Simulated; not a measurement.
**CH3Cl3Sn: geometry at several levels**

The task, for CH3Cl3Sn: geometry at several levels.

Program: an electronic-structure code. Level of theory: the levels named in each step. These are calculated values, not measurements.

## 1. The starting structure

Bond lengths: C1–Sn2 2.218 Å, Sn2–Cl3 2.326 Å, Sn2–Cl4 2.326 Å, Sn2–Cl5 2.326 Å, C1–H6 1.083 Å, C1–H7 1.083 Å, C1–H8 1.083 Å. Angles: C1–Sn2–Cl3 112.9°, C1–Sn2–Cl4 112.0°, C1–Sn2–Cl5 112.4°, Cl3–Sn2–Cl4 106.3°, Cl3–Sn2–Cl5 106.4°, Cl4–Sn2–Cl5 106.5°, Sn2–C1–H6 107.6°, Sn2–C1–H7 107.3°, Sn2–C1–H8 107.6°, H6–C1–H7 111.4°, H6–C1–H8 111.4°, H7–C1–H8 111.3°.

As a file:

```xyz
8

C    -2.4405   -0.3549    0.0873
Sn   -0.2466   -0.0388    0.0083
Cl    0.7998   -1.3523   -1.6017
Cl    0.2975    2.1653   -0.4952
Cl    0.7910   -0.5286    2.0312
H    -2.6144   -1.3477    0.4827
H    -2.8526    0.4063    0.7377
H    -2.8217   -0.2594   -0.9216
```

## 2. A rough first relaxation, PBE-D4/def2-SVP

This run stands in another session on the same molecule. It ended at:

```xyz
8

C    -2.3952   -0.3504    0.0856
Sn   -0.2704   -0.0365    0.0101
Cl    0.7551   -1.3826   -1.6333
Cl    0.2631    2.2053   -0.4953
Cl    0.7596   -0.5493    2.0694
H    -2.5815   -1.3585    0.4993
H    -2.8301    0.4296    0.7371
H    -2.7884   -0.2677   -0.9442
```

## 3. Relaxation, r2SCAN-D4/def2-TZVPP

input.yaml reads:

```yaml
crystal:
  periodic: [false, false, false]
  atoms:
    - { symbol: C, position_ang: [-2.39515298, -0.35040607, 0.08558485] }
    - { symbol: Sn, position_ang: [-0.2703798, -0.03646914, 0.01010819] }
    - { symbol: Cl, position_ang: [0.75512213, -1.38261503, -1.63325274] }
    - { symbol: Cl, position_ang: [0.26312428, 2.20526299, -0.49534792] }
    - { symbol: Cl, position_ang: [0.75962367, -0.54928547, 2.06942756] }
    - { symbol: H, position_ang: [-2.58146921, -1.3584633, 0.49927199] }
    - { symbol: H, position_ang: [-2.83005575, 0.42961392, 0.73713811] }
    - { symbol: H, position_ang: [-2.78839233, -0.2677079, -0.94423003] }
basis:
  gaussian: { orbitals: def2-TZVPP }
hamiltonian:
  xc: r2scan
  dispersion: d4
relax:
  f_tol: 0.002
  max_steps: 150
```

On the command line:

```console
dft run input.yaml --threads 4 --pin off --max-ram 10240MiB --backend cpu --events-out ev --progress --plain --runs-dir out
```

Standard output:

```text
Warning: RAYON_NUM_THREADS=4 ignored (pool sized by the plan → 4); use --threads N
The last accepted step is kept in <dir> (removed where the run ends without a failure and the disk answers)
Engine: dft, x86_64-unknown-linux-gnu
Functional definition: r2SCAN
  parameter k0 = 0.174
  parameter k1 = 0.065
  parameter a1 = 4.9479
  exchange = r2scan_x(k0 = k0, k1 = k1, a1 = a1)
  correlation = r2scan_c
1627 factors; their error is unknown
mean field evaluation 1: about -44482.3185 eV, gradient 5.9e1 eV
mean field evaluation 2: about -44470.6653 eV, gradient 8.0e1 eV
mean field evaluation 4: about -44490.2649 eV, gradient 5.2e0 eV
mean field evaluation 8: about -44490.3167 eV, gradient 2.2e-1 eV
mean field evaluation 16: about -44490.2808 eV, gradient 4.9e-3 eV
mean field -44490.28082713 eV, -1634.9876638014 hartree, gradient 2.2e-5 eV, S^2 0.000000; 0 other end points of the search recorded, 0 dependent functions left out
the calculation of the forces begins
reference -44490.28084003 eV, -1634.9876642758 hartree; 41, 41 occupied and 208, 208 virtual orbitals, 1627 factors
relax step   1: F+E_penalty+E_count = -44490.34481352 eV  Δ(F+E_penalty+E_count) = +0.000e0 eV  max|allowed force component| = 5.766e-1 eV/Å  Δτ_max = 0.0000 Å  (32 SCF iters, accepted)
these checks for a lower state are left out or cut short: starts, cluster_reference, orbital_swaps, neighbouring_geometries, increment
1627 factors; their error is unknown
mean field -44490.33498629 eV, -1634.9896541142 hartree, gradient 8.2e-6 eV, S^2 0.000000; 0 other end points of the search recorded, 0 dependent functions left out
the calculation of the forces begins
reference -44490.33499914 eV, -1634.9896545862 hartree; 41, 41 occupied and 208, 208 virtual orbitals, 1627 factors
relax step   2: F+E_penalty+E_count = -44490.39984733 eV  Δ(F+E_penalty+E_count) = -5.503e-2 eV  max|allowed force component| = 2.089e-1 eV/Å  Δτ_max = 0.0636 Å  (33 SCF iters, accepted)
these checks for a lower state are left out or cut short: starts, cluster_reference, orbital_swaps, neighbouring_geometries, increment
1627 factors; their error is unknown
mean field evaluation 32: about -44490.3413 eV, gradient 4.4e-3 eV
mean field -44490.34134463 eV, -1634.9898877787 hartree, gradient 7.3e-6 eV, S^2 0.000000; 0 other end points of the search recorded, 0 dependent functions left out
the calculation of the forces begins
reference -44490.34135748 eV, -1634.9898882510 hartree; 41, 41 occupied and 208, 208 virtual orbitals, 1627 factors
relax step   3: F+E_penalty+E_count = -44490.40600672 eV  Δ(F+E_penalty+E_count) = -6.159e-3 eV  max|allowed force component| = 2.315e-2 eV/Å  Δτ_max = 0.0175 Å  (35 SCF iters, accepted)
these checks for a lower state are left out or cut short: starts, cluster_reference, orbital_swaps, neighbouring_geometries, increment
1627 factors; their error is unknown
mean field -44490.34159680 eV, -1634.9898970457 hartree, gradient 7.4e-6 eV, S^2 0.000000; 0 other end points of the search recorded, 0 dependent functions left out
the calculation of the forces begins
reference -44490.34160965 eV, -1634.9898975180 hartree; 41, 41 occupied and 208, 208 virtual orbitals, 1627 factors
relax step   4: F+E_penalty+E_count = -44490.40625784 eV  Δ(F+E_penalty+E_count) = -2.511e-4 eV  max|allowed force component| = 6.142e-2 eV/Å  Δτ_max = 0.0264 Å  (33 SCF iters, accepted)
these checks for a lower state are left out or cut short: starts, cluster_reference, orbital_swaps, neighbouring_geometries, increment
1627 factors; their error is unknown
mean field -44490.34181050 eV, -1634.9899048990 hartree, gradient 7.3e-6 eV, S^2 0.000000; 0 other end points of the search recorded, 0 dependent functions left out
the calculation of the forces begins
reference -44490.34182335 eV, -1634.9899053713 hartree; 41, 41 occupied and 208, 208 virtual orbitals, 1627 factors
relax step   5: F+E_penalty+E_count = -44490.40647313 eV  Δ(F+E_penalty+E_count) = -2.153e-4 eV  max|allowed force component| = 4.114e-2 eV/Å  Δτ_max = 0.0274 Å  (34 SCF iters, accepted)
these checks for a lower state are left out or cut short: starts, cluster_reference, orbital_swaps, neighbouring_geometries, increment
1627 factors; their error is unknown
mean field -44490.34128952 eV, -1634.9898857533 hartree, gradient 7.6e-6 eV, S^2 0.000000; 0 other end points of the search recorded, 0 dependent functions left out
the calculation of the forces begins
reference -44490.34130236 eV, -1634.9898862254 hartree; 41, 41 occupied and 208, 208 virtual orbitals, 1627 factors
relax step   6: F+E_penalty+E_count = -44490.40596585 eV  Δ(F+E_penalty+E_count) = +5.073e-4 eV  max|allowed force component| = 1.041e-1 eV/Å  Δτ_max = 0.0701 Å  (33 SCF iters, rejected (line search))
these checks for a lower state are left out or cut short: starts, cluster_reference, orbital_swaps, neighbouring_geometries, increment
1627 factors; their error is unknown
mean field -44490.34108687 eV, -1634.9898783060 hartree, gradient 7.3e-6 eV, S^2 0.000000; 0 other end points of the search recorded, 0 dependent functions left out
the calculation of the forces begins
reference -44490.34109972 eV, -1634.9898787784 hartree; 41, 41 occupied and 208, 208 virtual orbitals, 1627 factors
relax step   7: F+E_penalty+E_count = -44490.40573846 eV  Δ(F+E_penalty+E_count) = +7.347e-4 eV  max|allowed force component| = 1.670e-1 eV/Å  Δτ_max = 0.0167 Å  (34 SCF iters, rejected (line search))
these checks for a lower state are left out or cut short: starts, cluster_reference, orbital_swaps, neighbouring_geometries, increment
1627 factors; their error is unknown
mean field evaluation 64: about -44490.3773 eV, gradient 6.3e-4 eV
mean field -44490.34190044 eV, -1634.9899082044 hartree, gradient 7.3e-6 eV, S^2 0.000000; 0 other end points of the search recorded, 0 dependent functions left out
the calculation of the forces begins
reference -44490.34191329 eV, -1634.9899086766 hartree; 41, 41 occupied and 208, 208 virtual orbitals, 1627 factors
relax step   8: F+E_penalty+E_count = -44490.40657114 eV  Δ(F+E_penalty+E_count) = -9.801e-5 eV  max|allowed force component| = 6.520e-3 eV/Å  Δτ_max = 0.0082 Å  (36 SCF iters, accepted)
these checks for a lower state are left out or cut short: starts, cluster_reference, orbital_swaps, neighbouring_geometries, increment
1627 factors; their error is unknown
mean field -44490.34192833 eV, -1634.9899092293 hartree, gradient 7.4e-6 eV, S^2 0.000000; 0 other end points of the search recorded, 0 dependent functions left out
the calculation of the forces begins
reference -44490.34194119 eV, -1634.9899097018 hartree; 41, 41 occupied and 208, 208 virtual orbitals, 1627 factors
relax step   9: F+E_penalty+E_count = -44490.40659199 eV  Δ(F+E_penalty+E_count) = -2.085e-5 eV  max|allowed force component| = 4.861e-2 eV/Å  Δτ_max = 0.0437 Å  (34 SCF iters, accepted)
these checks for a lower state are left out or cut short: starts, cluster_reference, orbital_swaps, neighbouring_geometries, increment
1627 factors; their error is unknown
mean field -44490.34203088 eV, -1634.9899129980 hartree, gradient 7.4e-6 eV, S^2 0.000000; 0 other end points of the search recorded, 0 dependent functions left out
the calculation of the forces begins
reference -44490.34204373 eV, -1634.9899134702 hartree; 41, 41 occupied and 208, 208 virtual orbitals, 1627 factors
relax step  10: F+E_penalty+E_count = -44490.40669781 eV  Δ(F+E_penalty+E_count) = -1.058e-4 eV  max|allowed force component| = 2.741e-2 eV/Å  Δτ_max = 0.0088 Å  (35 SCF iters, accepted)
these checks for a lower state are left out or cut short: starts, cluster_reference, orbital_swaps, neighbouring_geometries, increment
1627 factors; their error is unknown
mean field -44490.34209231 eV, -1634.9899152554 hartree, gradient 7.3e-6 eV, S^2 0.000000; 0 other end points of the search recorded, 0 dependent functions left out
the calculation of the forces begins
reference -44490.34210516 eV, -1634.9899157276 hartree; 41, 41 occupied and 208, 208 virtual orbitals, 1627 factors
relax step  11: F+E_penalty+E_count = -44490.40676140 eV  Δ(F+E_penalty+E_count) = -6.358e-5 eV  max|allowed force component| = 3.472e-4 eV/Å  Δτ_max = 0.0039 Å  (36 SCF iters, accepted)
these checks for a lower state are left out or cut short: starts, cluster_reference, orbital_swaps, neighbouring_geometries, increment
1627 factors; their error is unknown
mean field evaluation 96: about -44490.3421 eV, gradient 6.0e-6 eV
mean field -44490.34209708 eV, -1634.9899154307 hartree, gradient 7.3e-6 eV, S^2 0.000000; 0 other end points of the search recorded, 0 dependent functions left out
the calculation of the forces begins
reference -44490.34210993 eV, -1634.9899159030 hartree; 41, 41 occupied and 208, 208 virtual orbitals, 1627 factors
relax step  12: F+E_penalty+E_count = -44490.40676614 eV  Δ(F+E_penalty+E_count) = -4.744e-6 eV  max|allowed force component| = 2.689e-3 eV/Å  Δτ_max = 0.0062 Å  (35 SCF iters, accepted)
these checks for a lower state are left out or cut short: starts, cluster_reference, orbital_swaps, neighbouring_geometries, increment
1627 factors; their error is unknown
mean field -44490.34209916 eV, -1634.9899155072 hartree, gradient 7.3e-6 eV, S^2 0.000000; 0 other end points of the search recorded, 0 dependent functions left out
the calculation of the forces begins
reference -44490.34211201 eV, -1634.9899159794 hartree; 41, 41 occupied and 208, 208 virtual orbitals, 1627 factors
relax step  13: F+E_penalty+E_count = -44490.40676828 eV  Δ(F+E_penalty+E_count) = -2.136e-6 eV  max|allowed force component| = 1.853e-3 eV/Å  Δτ_max = 0.0059 Å  (36 SCF iters, accepted)
1627 factors; their error is unknown
mean field evaluation 128: about -44490.3421 eV, gradient 2.6e-4 eV
mean field -44490.34209916 eV, -1634.9899155072 hartree, gradient 7.3e-6 eV, S^2 0.000000; 1 other end points of the search recorded, 0 dependent functions left out
the calculation of the forces begins
reference -44490.34211201 eV, -1634.9899159794 hartree; 41, 41 occupied and 208, 208 virtual orbitals, 1627 factors
Total energy: -44490.40678113 eV, -1634.9922925255 hartree
Atom 0 at    -2.378641    -0.346908     0.084648 Å, force    -0.001853     0.000235    -0.000278 eV/Å
Atom 1 at    -0.282981    -0.037988     0.011288 Å, force     0.000845     0.000058     0.000135 eV/Å
Atom 2 at     0.740528    -1.406043    -1.553020 Å, force    -0.000008    -0.000478    -0.000448 eV/Å
Atom 3 at     0.252788     2.144112    -0.552299 Å, force    -0.000323     0.000351    -0.000116 eV/Å
Atom 4 at     0.729576    -0.473269     2.048802 Å, force    -0.000034    -0.000169     0.000539 eV/Å
Atom 5 at    -2.561670    -1.384867     0.354263 Å, force     0.000563     0.000914    -0.000226 eV/Å
Atom 6 at    -2.796577     0.322853     0.833181 Å, force     0.000401    -0.000691    -0.000686 eV/Å
Atom 7 at    -2.790604    -0.127960    -0.898162 Å, force     0.000409    -0.000221     0.001079 eV/Å
Dipole moment:    -0.706416    -0.104004     0.024830 e Å
```

Wall time 75 s (4 threads of Intel Xeon at 2.70GHz, shared host); peak memory 0.45 GiB.

The steps of the relaxation:

```
step  E - E(step 1) (eV)  largest force component (eV/Å)
   1              0.0000                          0.5766
   2             -0.0550                          0.2089
   3             -0.0612                          0.0231
   4             -0.0614                          0.0614
   5             -0.0617                          0.0411
   6             -0.0612                          0.1041
   7             -0.0609                          0.1670
   8             -0.0618                          0.0065
   9             -0.0618                          0.0486
  10             -0.0619                          0.0274
  11             -0.0619                          0.0003
  12             -0.0620                          0.0027
  13             -0.0620                          0.0019
```

Step 1 is the start. Steps 6, 7 were tried and not accepted.

Before: Bond lengths: C1–Sn2 2.149 Å, Sn2–Cl3 2.359 Å, Sn2–Cl4 2.359 Å, Sn2–Cl5 2.359 Å, C1–H6 1.105 Å, C1–H7 1.105 Å, C1–H8 1.105 Å. Angles: C1–Sn2–Cl3 111.8°, C1–Sn2–Cl4 111.7°, C1–Sn2–Cl5 111.7°, Cl3–Sn2–Cl4 107.1°, Cl3–Sn2–Cl5 107.1°, Cl4–Sn2–Cl5 107.1°, Sn2–C1–H6 108.2°, Sn2–C1–H7 107.9°, Sn2–C1–H8 107.9°, H6–C1–H7 110.9°, H6–C1–H8 110.9°, H7–C1–H8 110.9°.

After: Bond lengths: C1–Sn2 2.120 Å, Sn2–Cl3 2.317 Å, Sn2–Cl4 2.317 Å, Sn2–Cl5 2.317 Å, C1–H6 1.088 Å, C1–H7 1.088 Å, C1–H8 1.088 Å. Angles: C1–Sn2–Cl3 112.0°, C1–Sn2–Cl4 112.0°, C1–Sn2–Cl5 112.0°, Cl3–Sn2–Cl4 106.8°, Cl3–Sn2–Cl5 106.8°, Cl4–Sn2–Cl5 106.9°, Sn2–C1–H6 108.3°, Sn2–C1–H7 108.3°, Sn2–C1–H8 108.3°, H6–C1–H7 110.6°, H6–C1–H8 110.6°, H7–C1–H8 110.6°.

[end of part 1 of 2]
